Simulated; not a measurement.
A first try at a single point from an input written key by key of CH6Cl2Si2, SMILES [SiH3]C[SiH](Cl)Cl, using the Python package of the program (0.2.0).

The script, `ch6cl2si2.py`:
```python
# -*- coding: utf-8 -*-
"""Run CH6Cl2Si2 from an input written out key by key."""

import dft as az
import numpy as np

deck = {
    "crystal": {
        "periodic": [False, False, False],
        "atoms": [
            {"symbol": "Si", "position_ang": [-0.3841, 1.4335, -0.3509]},
            {"symbol": "C", "position_ang": [-0.7291, -0.3634, -0.4]},
            {"symbol": "Si", "position_ang": [0.644, -1.2176, 0.5338]},
            {"symbol": "Cl", "position_ang": [0.8075, -0.7239, 2.4921]},
            {"symbol": "Cl", "position_ang": [2.5286, -0.9102, -0.2814]},
            {"symbol": "H", "position_ang": [-1.4982, 2.1141, -1.1042]},
            {"symbol": "H", "position_ang": [-0.4187, 1.9872, 1.0261]},
            {"symbol": "H", "position_ang": [0.8626, 1.7854, -1.0427]},
            {"symbol": "H", "position_ang": [-0.7746, -0.7309, -1.4037]},
            {"symbol": "H", "position_ang": [-1.6727, -0.6175, 0.0564]},
            {"symbol": "H", "position_ang": [0.46, -2.7297, 0.4827]},
        ],
    },
    "basis": {"gaussian": {"orbitals": "def2-SVP"}},
    "hamiltonian": {"xc": "pbe"},
    "output": {"forces": True},
}
session = az.Session.from_dict(deck)
report = session.execute().report

for key in ("converged", "free_energy_ev", "reference_energy_ev", "n_frozen", "n_occupied", "n_virtual"):
    print(f"{key:22s} {report[key]}")
symbols = ["Si", "C", "Si", "Cl", "Cl", "H", "H", "H", "H", "H", "H"]
field = report["mean_field"]
print("<S^2> =", round(abs(field["state"]["spin_squared"]), 4), " all-electron relativity setting:", field["relativity"])
print("passes:", field["passes"])
if "symmetry" in field:
    print("occupied orbitals by irrep:", field["symmetry"]["occupied"])

forces = np.array(report["forces_ev_ang"])
print("largest force", round(float(np.linalg.norm(forces, axis=1).max()), 4), "eV/A, rms", round(float(np.sqrt((forces ** 2).mean())), 4))
charges = report["charge_distribution"]
print("dipole moment", round(4.803205 * float(np.linalg.norm(charges["dipole_moment_e_ang"])), 3), "D")
print("Mulliken:", [(s, round(q, 3)) for s, q in zip(symbols, charges["mulliken_charges_e"])])
```

`python ch6cl2si2.py` gives:
```text
Traceback (most recent call last):
  File "ch6cl2si2.py", line 29, in <module>
    report = session.execute().report
             ^^^^^^^^^^^^^^^
AttributeError: 'dft.Session' object has no attribute 'execute'
```

Why does it end like this?

The fault: a session has to be planned before it's executed. The change:

```diff
--- before
+++ after
@@ -28,3 +28,3 @@
 session = az.Session.from_dict(deck)
-report = session.execute().report
+report = session.plan(threads=1).execute().report
```

After the fix:

Running `python ch6cl2si2.py` prints:
```text
converged              True
free_energy_ev         -41904.18242843617
reference_energy_ev    -41904.18242843617
n_frozen               0
n_occupied             [37, 37]
n_virtual              [79, 79]
<S^2> = 0.0  all-electron relativity setting: none
passes: {'evaluations': 17, 'products': 11}
occupied orbitals by irrep: [{'A': 37}, {'A': 37}]
largest force 2.0792 eV/A, rms 0.6988
dipole moment 1.886 D
Mulliken: [('Si', 0.243), ('C', -0.393), ('Si', 0.527), ('Cl', -0.19), ('Cl', -0.223), ('H', -0.056), ('H', -0.037), ('H', -0.033), ('H', 0.098), ('H', 0.099), ('H', -0.036)]
```

Caveats:
- Total energies depend on the basis set; only differences at equal settings carry meaning.
- The geometry is a force-field or estimated start, not a minimum of this method, and the basis set is short of its limit.
- Timing: 5.3 s on 1 thread of Arm Neoverse V1 (shared host), peak memory 0.21 GiB.

(A comment or docstring line of the script was reworded after the run, the code is as it ran; lines on the test bed's own set-up are left out of the output.)
